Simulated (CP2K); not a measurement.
**SnCl2OF (SMILES [O][Sn]([F])([Cl])[Cl]) at PM6**

What is the energy difference between two shapes of SnCl2OF at PM6? 

Program for the calculation: CP2K 2026.2.

9 further runs of the same task are left out: 4 that didn't finish, 5 set aside as unsound or not needed.

## Step 1: The system as given

SnCl2OF: 5 atoms, total charge 0, spin state doublet. As SMILES, `[O][Sn]([F])([Cl])[Cl]`. Geometry: a GFN2-xTB relaxation, a rough one for these elements and not checked as a minimum.

Bond lengths: O1–Sn2 1.794 Å, Sn2–F3 1.945 Å, Sn2–Cl4 2.332 Å, Sn2–Cl5 2.332 Å. Angles: O1–Sn2–F3 116.6°, O1–Sn2–Cl4 112.2°, O1–Sn2–Cl5 112.2°, F3–Sn2–Cl4 103.7°, F3–Sn2–Cl5 103.7°, Cl4–Sn2–Cl5 107.7°.

## Step 2: A single-point energy at PM6

Input file run.inp:

```
&GLOBAL
    PROJECT_NAME run
    RUN_TYPE ENERGY
    PRINT_LEVEL MEDIUM
&END

&FORCE_EVAL
    METHOD Quickstep
    &DFT
        CHARGE 0
        MULTIPLICITY 2
        UKS T
        ! Quickstep
        &QS
            METHOD PM6
            EPS_DEFAULT 1.0E-10
            &SE
                &COULOMB
                    CUTOFF [angstrom] 50
                    RC_RANGE [angstrom] 0
                &END
                &EXCHANGE
                    CUTOFF [angstrom] 50
                    RC_RANGE [angstrom] 0
                &END
            &END
        &END
        ! no periodic images
        &POISSON
            PERIODIC NONE
            POISSON_SOLVER ANALYTIC
        &END
        ! SCF settings
        &SCF
            SCF_GUESS ATOMIC
            EPS_SCF 1.0E-06
            MAX_SCF 40
            &OT ON
                MINIMIZER CG
                PRECONDITIONER FULL_SINGLE_INVERSE
                LINESEARCH 3PNT
            &END
            &OUTER_SCF
                EPS_SCF 1.0E-06
                MAX_SCF 10
            &END
        &END
        &PRINT
            &MOMENTS
                PERIODIC F
                REFERENCE COM
                MAX_MOMENT 1
            &END
            &MO_CUBES
                NLUMO 5
                NHOMO -1
                WRITE_CUBE F
            &END
            &HIRSHFELD OFF
            &END
        &END
    &END
    &SUBSYS
        &CELL
            ABC [angstrom] 19.3 19.2 19
            PERIODIC NONE
        &END
        &COORD
            O     -0.244060    -0.305970     1.923760
            Sn     0.032200    -0.069850     0.166750
            F      1.507610    -1.060480    -0.623240
            Cl    -1.810970    -0.714400    -1.109010
            Cl     0.515220     2.150700    -0.358260
        &END
        &TOPOLOGY
            &CENTER_COORDINATES
            &END
        &END
    &END
&END
```

The run is started by

```bash
$ OMP_NUM_THREADS=1 cp2k.psmp -i run.inp -o run.out
```

What it wrote:

```text
CP2K| version string:                                       CP2K version 2026.2
[...]
 GLOBAL| Method name                                                        CP2K
[...]
 GLOBAL| Run type                                                         ENERGY
[...]
                             - Atoms:                                          5
[...]
                             - Spherical basis functions:                     30
[...]
 Number of electrons:                                                         16
[...]
     1 OT CG       0.64E-01    0.0     0.10729494       -46.5348536627 -4.65E+01
[...]
    34 OT CG       0.52E+00    0.0     0.00000088       -49.4389793439 -6.02E-10
  *** SCF run converged in    34 steps ***
  Core-core repulsion energy [eV]:                           1697.99868605277402
  Core Hamiltonian energy [eV]:                             -2239.59033206452432
  Two-electron integral energy [eV]:                        -1607.42279678167779
  Electronic energy [eV]:                                   -3043.30173045536321
  Total energy [eV]:                                        -1345.30304440258919
  Atomic reference energy [eV]:                              1341.48997648656768
  Heat of formation [kcal/mol]:                               -87.93144203048386
[...]
 SE_DIPOLE| Moment [Debye]          0.53210546       0.11824802      -2.09957436
 SE_DIPOLE| Derivative [a.u.]       0.00000000       0.00000000       0.00000000
 *** WARNING in qs_scf_post_se.F:140 :: Printing of MO cube files not ***
 *** implemented for Semi-Empirical method.                           ***
 ENERGY| Total FORCE_EVAL ( QS ) energy [hartree]            -49.438979343876795
[...]
```

Wall time 2.1 s (1 thread of Intel Xeon 6975P-C (Granite Rapids), shared host); peak memory 0.19 GiB.

## Step 3: The distorted shape, same level

Input file calc.inp:

```
&global
   project calc
   run_type ENERGY
   print_level MEDIUM
&end global
&force_eval
   method QS
   &dft
      charge 0
      multiplicity 2
      spin_polarized T
      &qs
         method PM6
         eps_default 1.0E-10
         &se
            &coulomb
               cutoff [angstrom] 50
               rc_range [angstrom] 0
            &end coulomb
            &exchange
               cutoff [angstrom] 50
               rc_range [angstrom] 0
            &end exchange
         &end se
      &end qs
      &poisson
         periodic NONE
         poisson_solver ANALYTIC
      &end poisson
      &scf
         scf_guess ATOMIC
         eps_scf 1.0E-06
         max_scf 40
         &ot ON
            minimizer CG
            preconditioner FULL_SINGLE_INVERSE
            linesearch 3PNT
         &end ot
         &outer_scf
            eps_scf 1.0E-06
            max_scf 10
         &end outer_scf
      &end scf
      &print
         &moments
            periodic F
            reference COM
            max_moment 1
         &end moments
         &mo_cubes
            nlumo 5
            nhomo -1
            write_cube F
         &end mo_cubes
         &hirshfeld OFF
         &end hirshfeld
      &end print
   &end dft
   &subsys
      &cell
         abc [angstrom] 19.4 19.2 19
         periodic NONE
      &end cell
      &coord
         O     -0.258122    -0.288165     1.918304
         Sn    -0.013446    -0.078609     0.209179
         F      1.550264    -1.024536    -0.586850
         Cl    -1.814930    -0.691142    -1.081014
         Cl     0.523430     2.156049    -0.371490
      &end coord
      &topology
         &center_coordinates
         &end center_coordinates
      &end topology
   &end subsys
&end force_eval
```

The run is started by

```bash
$ OMP_NUM_THREADS=1 cp2k.psmp -i calc.inp > calc.out 2>&1
```

What it wrote:

```text
CP2K| version string:                                       CP2K version 2026.2
[...]
 GLOBAL| Method name                                                        CP2K
[...]
 GLOBAL| Run type                                                         ENERGY
[...]
                             - Atoms:                                          5
[...]
                             - Spherical basis functions:                     30
[...]
 Number of electrons:                                                         16
[...]
     1 OT CG       0.64E-01    0.0     0.10783599       -46.5195424513 -4.65E+01
[...]
     6 OT CG       0.37E+00    0.0     0.00000059       -49.4320541717 -3.57E-10
  *** SCF run converged in     6 steps ***
  Core-core repulsion energy [eV]:                           1699.36757069719010
  Core Hamiltonian energy [eV]:                             -2240.31350581419019
  Two-electron integral energy [eV]:                        -1608.33733153473327
  Electronic energy [eV]:                                   -3044.48217158155740
  Total energy [eV]:                                        -1345.11460088436684
  Atomic reference energy [eV]:                              1341.48997648656768
  Heat of formation [kcal/mol]:                               -83.58583092060485
[...]
 SE_DIPOLE| Moment [Debye]          1.31871692       0.56586180      -2.30533694
 SE_DIPOLE| Derivative [a.u.]       0.00000000       0.00000000       0.00000000
 *** WARNING in qs_scf_post_se.F:140 :: Printing of MO cube files not ***
 *** implemented for Semi-Empirical method.                           ***
 ENERGY| Total FORCE_EVAL ( QS ) energy [hartree]            -49.432054171705630
[...]
```

Run time: 2.4 s. Hardware: 1 thread of Intel Xeon 6975P-C (Granite Rapids), shared host; peak memory 0.19 GiB.

## Step 4: Summary of results

Level: PM6.

| quantity | value |
| --- | --- |
| first shape: total energy | -49.43898 Eh |
| first shape: dipole moment | 2.17 D |
| first shape: heat of formation | -87.9 kcal/mol |
| distorted shape: total energy | -49.43205 Eh |
| distorted shape: dipole moment | 2.72 D |
| distorted shape: heat of formation | -83.6 kcal/mol |
| energy change with the atoms displaced | 0.188 eV |

With the atoms displaced the energy rises by 0.19 eV (18.2 kJ/mol). The first shape isn't relaxed at this level, so the change isn't measured from a minimum.
